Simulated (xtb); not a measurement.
# GFN1-xTB run of C2H7AlO2 (SMILES C[CH](O)[AlH][OH])

Aim: the vertical ionisation energy of C2H7AlO2 at GFN1-xTB, from 2 runs. 

Program for the calculation: xtb 6.7.1.

6 further runs of the same task are left out: 2 that didn't finish, 4 set aside as unsound or not needed.

**1. The system as given**

C2H7AlO2 has 12 atoms, charge 0, and is taken as a singlet. As SMILES, `C[CH](O)[AlH][OH]`. Geometry: optimised at GFN2-xTB. This is one conformer, not always the lowest.

Bond lengths: C1–C2 1.516 Å, C2–O3 1.511 Å, C2–Al4 2.012 Å, O3–Al4 1.851 Å, Al4–O5 1.641 Å, C1–H6 1.095 Å, C1–H7 1.089 Å, C1–H8 1.088 Å, C2–H9 1.098 Å, O3–H10 0.964 Å, Al4–H11 1.513 Å, O5–H12 0.945 Å. Some angles: C1–C2–O3 109.1°, C1–C2–Al4 129.9°, O3–C2–Al4 61.5°, C2–O3–Al4 72.7°, C2–Al4–O3 45.8°, C2–Al4–O5 125.5°, O3–Al4–O5 118.6°, C1–C2–H9 109.2°, O3–C2–H9 106.3°, Al4–C2–H9 120.8°.

**2. Energy and gradient at GFN1-xTB**

The input, xcontrol:

```
$chrg 0
$spin 0
$end
```

The input, geom.xyz:

```xyz
12

C     -0.58495000     0.44888900     1.50811000
C     -0.01890600    -0.59977300     0.57179000
O      1.23992100    -0.06272800    -0.06883000
Al     0.11388700    -0.60198500    -1.43556000
O     -0.51113300     0.54019800    -2.43395000
H      0.13517200     0.73514700     2.28166700
H     -0.86981400     1.34142400     0.95274500
H     -1.46877900     0.04799500     1.99905100
H      0.28395600    -1.47846300     1.15570800
H      1.90477000     0.20884700     0.57425700
H      0.73613300    -1.82896200    -2.06521200
H     -0.88335800     1.19431100    -3.00587600
```

Launch:

```
$ xtb geom.xyz -I xcontrol --json --grad --gfn 1 -P 1 > run.log 2> xtb.err
```

What it wrote:

```text
* xtb version 6.7.1
[...]
          :  # basis functions                  40          :
[...]
          :  # electrons                        30          :
[...]
          :  Hamiltonian                  GFN1-xTB          :
[...]
          :  net charge                          0          :
          :  unpaired electrons                  0          :
[...]
   *** convergence criteria satisfied after 9 iterations ***
[...]
         ::                     SUMMARY                     ::
         :::::::::::::::::::::::::::::::::::::::::::::::::::::
         :: total energy             -18.739226926678 Eh    ::
         :: gradient norm              0.047347076817 Eh/a0 ::
         :: HOMO-LUMO gap              5.308037388143 eV    ::
         ::.................................................::
         :: SCC energy               -18.888389938929 Eh    ::
         :: -> electrostatic           0.081805957694 Eh    ::
         :: repulsion energy           0.152576998838 Eh    ::
         :: dispersion energy         -0.003413986586 Eh    ::
         :: halogen bond corr.         0.000000000000 Eh    ::
         :: add. restraining           0.000000000000 Eh    ::
         :: total charge               0.000000000000 e     ::
         :::::::::::::::::::::::::::::::::::::::::::::::::::::
[...]
        15        2.0000           -0.3807601             -10.3610 (HOMO)
        16                         -0.1856933              -5.0530 (LUMO)
[...]
     #   Z sym  total        # sym  WBO       # sym  WBO       # sym  WBO
 ---------------------------------------------------------------------------
     1   6      3.997 --     2      1.023     6      0.979     8      0.978
                             7      0.974
     2   6      3.601 --     1      1.023     9      0.968     3      0.787
                             4      0.711
     3   8      2.230 --    10      0.858     2      0.787     4      0.534
     4  13      3.417 --     5      1.194    11      0.894     2      0.711
                             3      0.534
     5   8      2.093 --     4      1.194    12      0.849
     6   1      1.007 --     1      0.979
     7   1      1.006 --     1      0.974
     8   1      1.007 --     1      0.978
     9   1      1.010 --     2      0.968
    10   1      0.881 --     3      0.858
[...]
          | TOTAL ENERGY              -18.739226926678 Eh   |
          | GRADIENT NORM               0.047347076817 Eh/α |
          | HOMO-LUMO GAP               5.308037388143 eV   |
           -------------------------------------------------
[...]
```

Standard error:

```text
normal termination of xtb
```

It took 0.026 s on 1 thread of Arm Neoverse V1, shared host.

**3. The doublet cation: the charge distribution at GFN1-xTB**

The input, mol.xyz:

```xyz
12
C2H7AlO2
C     -0.58495     0.44889     1.50811
C     -0.01891    -0.59977     0.57179
O      1.23992    -0.06273    -0.06883
Al     0.11389    -0.60198    -1.43556
O     -0.51113     0.54020    -2.43395
H      0.13517     0.73515     2.28167
H     -0.86981     1.34142     0.95274
H     -1.46878     0.04800     1.99905
H      0.28396    -1.47846     1.15571
H      1.90477     0.20885     0.57426
H      0.73613    -1.82896    -2.06521
H     -0.88336     1.19431    -3.00588
```

Launch:

```
$ xtb mol.xyz --lmo --gfn 1 --cma -c 1 --uhf 1 > out.txt 2> xtb.err
```

What it wrote:

```text
* xtb version 6.7.1
[...]
          :  # basis functions                  40          :
[...]
          :  # electrons                        29          :
[...]
          :  Hamiltonian                  GFN1-xTB          :
[...]
          :  net charge                          1          :
          :  unpaired electrons                  1          :
[...]
   *** convergence criteria satisfied after 11 iterations ***
[...]
         ::                     SUMMARY                     ::
         :::::::::::::::::::::::::::::::::::::::::::::::::::::
         :: total energy             -18.240163229524 Eh    ::
         :: gradient norm              0.078519714502 Eh/a0 ::
         :: HOMO-LUMO gap              5.921914406124 eV    ::
         ::.................................................::
         :: SCC energy               -18.389325675468 Eh    ::
         :: -> electrostatic           0.161417353224 Eh    ::
         :: repulsion energy           0.152576432892 Eh    ::
         :: dispersion energy         -0.003413986949 Eh    ::
         :: halogen bond corr.         0.000000000000 Eh    ::
         :: add. restraining           0.000000000000 Eh    ::
         :: total charge               1.000000000000 e     ::
         :::::::::::::::::::::::::::::::::::::::::::::::::::::
[...]
        15        1.0000           -0.6161438             -16.7661 (HOMO)
        16                         -0.3985175             -10.8442 (LUMO)
[...]
     #   Z sym  total        # sym  WBO       # sym  WBO       # sym  WBO
 ---------------------------------------------------------------------------
     1   6      3.984 --     2      1.094     8      0.965     7      0.950
                             6      0.906
     2   6      3.512 --     1      1.094     9      0.953     3      0.858
                             4      0.432
     3   8      2.239 --     2      0.858    10      0.799     4      0.515
     4  13      3.196 --     5      1.303    11      0.851     3      0.515
                             2      0.432
     5   8      2.202 --     4      1.303    12      0.798
     6   1      0.986 --     1      0.906
     7   1      0.992 --     1      0.950
     8   1      0.993 --     1      0.965
     9   1      0.998 --     2      0.953
    10   1      0.827 --     3      0.799
[...]
          | TOTAL ENERGY              -18.240163229524 Eh   |
          | GRADIENT NORM               0.078519714502 Eh/α |
          | HOMO-LUMO GAP               5.921914406124 eV   |
           -------------------------------------------------
[...]
```

Standard error:

```text
normal termination of xtb
```

It also wrote xtblmoinfo:

```text
12
 6        2.4263255446        1.2220945751        0.0598242493 -0.8797848348E-01
 6        0.5273375086       -0.7038958950        1.0012967598  0.2009646528E+00
 8       -0.6409982117       -2.0357968340       -1.2382146480 -0.4645927407E+00
13       -3.2612261561       -0.7493907245        0.6896025562  0.6652238925E+00
 8       -4.9990956736        1.5259469485       -0.5003479399 -0.5728847501E+00
 1        3.9056271279        0.3449165004       -1.0906627502  0.1094225678E+00
 1        1.4885641625        2.6651207248       -1.0689997270  0.9499745405E-01
 1        3.3214538009        2.1283864471        1.6727590124  0.9068760632E-01
 1        1.5202356405       -2.1624641088        2.0917606054  0.9313906996E-01
 1        0.5915264637       -2.8320623919       -2.3178436490  0.4178188060E+00
 1       -4.6037301945       -2.9785156306        1.8742066691  0.4366412253E-01
 1       -5.9944015218        2.8512458349       -1.1665036022  0.4095378024E+00
   15    0.64937342   -0.39851746   -0.61614381  -18.38932568
 1       -0.1747084558       -1.5503313541       -0.4281183779
 1       -0.0181186702       -2.4418151379       -1.7859181166
 1       -5.4833822250        2.1876387596       -0.8253309727
 2       -1.0523238182       -2.4073328972       -0.9710971117
 2       -0.9784767628       -1.6084370613       -1.5017099380
 1        1.4339669943        0.2463410348        0.5359909534
 1        1.1508091688       -1.6457114220        1.7270568609
 2       -5.1059412956        0.9000692368       -0.7248682380
 2       -5.0234851837        1.4118008614        0.1655272394
 2       -4.3463611603        1.5664991140       -0.5736432076
 1        3.3699796200        0.6269046664       -0.6901320219
 1        2.9821703434        1.7865744829        1.1008844376
 1        1.8018499613        2.1486949921       -0.6683635116
 1       -4.2925734520       -2.4695277214        1.6622141600
 3       -0.3618832529       -0.3749123216        1.3863087893
  0.049796  0.538651  0.027615  0.106643  0.050352  0.055346  0.014992  0.002244  0.027812  0.013006
  0.113530  0.000013
  0.004548  0.126384  0.009096  0.575899  0.047159  0.005423  0.000904  0.003213  0.001275  0.035194
  0.165221  0.025686
```

Run time: 0.03 s. Hardware: 1 thread of Arm Neoverse V1, shared host.

Atomic charges (e):

| atom | Mulliken |
| --- | --- |
| C1 | -0.088 |
| C2 | +0.201 |
| O3 | -0.465 |
| Al4 | +0.665 |
| O5 | -0.573 |
| H6 | +0.109 |
| H7 | +0.095 |
| H8 | +0.091 |
| H9 | +0.093 |
| H10 | +0.418 |
| H11 | +0.044 |
| H12 | +0.410 |

**4. Outcome**

Level: GFN1-xTB.

```
                                          quantity         value
                    singlet C2H7AlO2: total energy  -18.73923 Eh
                   singlet C2H7AlO2: dipole moment        3.03 D
                     singlet C2H7AlO2: HOMO energy     -10.36 eV
                     singlet C2H7AlO2: LUMO energy      -5.05 eV
                   singlet C2H7AlO2: HOMO–LUMO gap       5.31 eV
               singlet C2H7AlO2: dispersion energy  -8.96 kJ/mol
        singlet C2H7AlO2: largest force on an atom    1.742 eV/Å
                      doublet cation: total energy  -18.24016 Eh
       doublet cation: HOMO energy (partly filled)     -16.77 eV
                       doublet cation: LUMO energy     -10.84 eV
                 doublet cation: dispersion energy  -8.96 kJ/mol
vertical ionisation energy (to the doublet cation)     13.580 eV
```

In words: Removing an electron at fixed nuclei costs 13.58 eV (313 kcal/mol). The largest force (singlet C2H7AlO2) is 1.74 eV/Å: the shape isn't a stationary point for this species at this level. No empirical shift is applied, and without it xTB methods put this difference several eV too high.
